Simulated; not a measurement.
# GaH2O (SMILES [O][GaH2]): levels of theory compared

Wanted: a comparison of 6 runs (U-revPBE/STO-3G, UB3LYP/STO-3G, UBLYP/STO-3G, UCAM-B3LYP/STO-3G, UPBE0/STO-3G, UMP2/STO-3G) of GaH2O. 

Program for the calculation: unnamed code.

64 further runs of the same task are left out: 34 that didn't finish, 30 set aside as unsound or not needed.

### 1 The molecule

The species is GaH2O (4 atoms), meant as a doublet with charge 0. SMILES: `[O][GaH2]`. The Ga2–O1 distance was set to 2.243 Å, away from the relaxed value.

Bond lengths: O1–Ga2 2.243 Å, Ga2–H3 1.556 Å, Ga2–H4 1.556 Å. Angles: O1–Ga2–H3 114.9°, O1–Ga2–H4 114.9°, H3–Ga2–H4 130.2°.

### 2 A single-point energy at U-revPBE/STO-3G (run 1)

molecule.yaml

```yaml
basis:
  gaussian:
    orbitals: STO-3G
crystal:
  periodic: [false, false, false]
  atoms:
    - {symbol: O, position_ang: [-1.126843, -0.623135, 1.677877]}
    - {symbol: Ga, position_ang: [0.078800, 0.019500, -0.100900]}
    - {symbol: H, position_ang: [-0.675200, -0.040800, -1.460300]}
    - {symbol: H, position_ang: [1.537600, 0.455600, 0.218700]}
magnetization:
  spin_polarized: true
  initial_magnetization: 1
hamiltonian:
  xc: {name: revPBE}
accuracy: high
```

Started as:

```console
dft run molecule.yaml --threads 1 --pin off --max-ram 2610MiB --events-out events.jsonl --progress --plain --runs-dir runs
```

Log:

```text
Warning: RAYON_NUM_THREADS=1 ignored (pool sized by the plan → 1); use --threads N
Functional definition: revPBE
  name "revPBE"
  parameter kappa = 1.245
  parameter beta = 0.06672455060314922
  exchange = pbe_x(kappa = kappa, mu = beta*pi^2/3)
  correlation = pbe_c(beta = beta)
347 factors; integrals over basis functions are off by at most 2.7e-8 eV
mean field evaluation 1: about -52990.0918 eV, gradient 1.9e2 eV
mean field evaluation 2: about -53392.2950 eV, gradient 4.4e1 eV
mean field evaluation 4: about -53523.6120 eV, gradient 1.0e2 eV
mean field evaluation 8: about -53726.6885 eV, gradient 4.2e1 eV
mean field evaluation 16: about -53806.5114 eV, gradient 2.2e0 eV
mean field evaluation 32: about -53792.3274 eV, gradient 4.5e1 eV
mean field evaluation 64: about -53806.0470 eV, gradient 7.7e0 eV
mean field evaluation 96: about -53805.7639 eV, gradient 1.9e-2 eV
mean field evaluation 128: about -53806.2621 eV, gradient 3.8e-1 eV
mean field -53806.43673823 eV, -1977.3500788172 hartree, gradient 7.3e-8 eV, S^2 1.101776; 10 other end points of the search recorded, 0 dependent functions left out
reference -53806.43674034 eV, -1977.3500788946 hartree; 21, 20 occupied and 4, 5 virtual orbitals, 347 factors
Total energy: -53806.43674034 eV, -1977.3500788946 hartree
```

Wall time 5.1 s (1 thread of Arm Neoverse V2, shared host); peak memory 0.12 GiB.

### 3 A single-point energy at UB3LYP/STO-3G (run 2)

input.yaml

```yaml
crystal:
  periodic: [false, false, false]
  atoms:
    - symbol: O
      position_ang: [-1.126843, -0.623135, 1.677877]
    - symbol: Ga
      position_ang: [0.078800, 0.019500, -0.100900]
    - symbol: H
      position_ang: [-0.675200, -0.040800, -1.460300]
    - symbol: H
      position_ang: [1.537600, 0.455600, 0.218700]
basis:
  gaussian:
    orbitals: STO-3G
magnetization:
  spin_polarized: true
  initial_magnetization: 1
hamiltonian:
  xc: {name: B3LYP}
accuracy: high
```

Started as:

```console
dft run input.yaml --threads 1 --pin off --max-ram 2610MiB --events-out events.jsonl --progress --plain --runs-dir runs
```

Log (excerpt; [...] marks lines left out):

```text
Warning: RAYON_NUM_THREADS=1 ignored (pool sized by the plan → 1); use --threads N
Functional definition: B3LYP
  name "B3LYP"
[...]
347 factors; integrals over basis functions are off by at most 2.7e-8 eV
[...]
mean field -53809.94777047 eV, -1977.4791068721 hartree, gradient 9.3e-8 eV, S^2 1.361124; 9 other end points of the search recorded, 0 dependent functions left out
reference -53809.94779519 eV, -1977.4791077805 hartree; 21, 20 occupied and 4, 5 virtual orbitals, 347 factors
Total energy: -53809.94779519 eV, -1977.4791077805 hartree
```

Wall time 14 s (1 thread of Arm Neoverse V2, shared host); peak memory 0.13 GiB.

Runs 3 to 4 aren't shown in full; the table further down has their settings and results.

### 4 The energy at UPBE0/STO-3G (run 5)

job.yaml

```yaml
crystal:
  periodic: [false, false, false]
  atoms:
    - {symbol: O, position_ang: [-1.126843, -0.623135, 1.677877]}
    - {symbol: Ga, position_ang: [0.078800, 0.019500, -0.100900]}
    - {symbol: H, position_ang: [-0.675200, -0.040800, -1.460300]}
    - {symbol: H, position_ang: [1.537600, 0.455600, 0.218700]}
basis:
  gaussian:
    orbitals: STO-3G
total_charge: 0
magnetization:
  spin_polarized: true
  initial_magnetization: 1
hamiltonian:
  xc: pbe0
accuracy: high
```

Started as:

```console
dft run job.yaml --threads 1 --pin off --max-ram 2610MiB --events-out events.jsonl --progress --plain --runs-dir runs
```

Log (excerpt; [...] marks lines left out):

```text
Warning: RAYON_NUM_THREADS=1 ignored (pool sized by the plan → 1); use --threads N
Functional definition: PBE0
  name "PBE0"
[...]
347 factors; integrals over basis functions are off by at most 2.7e-8 eV
[...]
mean field -53802.57205720 eV, -1977.2080544090 hartree, gradient 2.8e-8 eV, S^2 1.449936; 9 other end points of the search recorded, 0 dependent functions left out
reference -53802.57205849 eV, -1977.2080544563 hartree; 21, 20 occupied and 4, 5 virtual orbitals, 347 factors
Total energy: -53802.57205849 eV, -1977.2080544563 hartree
```

It took 27 s on 1 thread of Arm Neoverse V2, shared host; peak memory 0.13 GiB.

### 5 A single-point energy at UMP2/STO-3G (run 6)

input.yaml

```yaml
crystal:
  periodic: [false, false, false]
  atoms:
    - {symbol: O, position_ang: [-1.126843, -0.623135, 1.677877]}
    - {symbol: Ga, position_ang: [0.078800, 0.019500, -0.100900]}
    - {symbol: H, position_ang: [-0.675200, -0.040800, -1.460300]}
    - {symbol: H, position_ang: [1.537600, 0.455600, 0.218700]}
basis:
  gaussian: {orbitals: STO-3G}
magnetization: {spin_polarized: true, initial_magnetization: 1}
correlation: {method: mp2, frozen_orbitals: {Ga: 9, H: 0, O: 1}}
accuracy: high
```

Started as:

```console
dft run input.yaml --threads 1 --pin off --max-ram 2610MiB --events-out events.jsonl --progress --plain --runs-dir runs
```

Log (excerpt; [...] marks lines left out):

```text
Warning: RAYON_NUM_THREADS=1 ignored (pool sized by the plan → 1); use --threads N
Functional definition: HF
  name "HF"
[...]
347 factors; integrals over basis functions are off by at most 2.7e-8 eV
[...]
mean field -53767.71617158 eV, -1975.9271242384 hartree, gradient 1.3e-8 eV, S^2 2.217927; 15 other end points of the search recorded, 0 dependent functions left out
10 core orbitals not correlated: weight in the atoms' cores, before any rotation towards them, 0.999 or more for the frozen orbitals, at most 0.001 for the correlated occupied ones
reference -53767.71617158 eV, -1975.9271242384 hartree; 11, 10 occupied and 4, 5 virtual orbitals, 347 factors
second order -0.85828734 eV of doubles, -0.00000000 eV of singles
Total energy: -53768.57445892 eV, -1975.9586657165 hartree
```

Run time: 2.9 s. Hardware: 1 thread of Arm Neoverse V2, shared host.

### 6 All runs side by side

```
run              level  frozen core orbitals   energy (Eh)   ⟨S²⟩  wall time
  1    U-revPBE/STO-3G                     –  -1977.350079  1.102      5.1 s
  2      UB3LYP/STO-3G                     –  -1977.479108  1.361       14 s
  3       UBLYP/STO-3G                     –  -1977.422876  1.043      5.4 s
  4  UCAM-B3LYP/STO-3G                     –  -1977.490399  1.415       32 s
  5       UPBE0/STO-3G                     –  -1977.208054  1.450       27 s
  6        UMP2/STO-3G                    10  -1975.958666  2.218      2.9 s
```

### 7 Summary of results

| quantity | value |
| --- | --- |
| run 6: total energy | -1975.95867 Eh |
| run 6: correlation energy (10 core orbitals frozen) | -31.5 mEh |
| run 6: ⟨S²⟩ of the reference determinant | 2.218 |

In words: Totals of different functionals can't be ranked against each other. In runs 1, 2, 3, 4, 5, 6 the basis is minimal, so the values are rough. Spin contamination of the reference: run 6 ⟨S²⟩ = 2.22, run 5 ⟨S²⟩ = 1.45, run 4 ⟨S²⟩ = 1.41, run 2 ⟨S²⟩ = 1.36, run 1 ⟨S²⟩ = 1.10, run 3 ⟨S²⟩ = 1.04. Where it is this large, the reference is a mixture of spin states, and values that rest on it are in doubt. All runs together took 86 s, the longest 32 s.
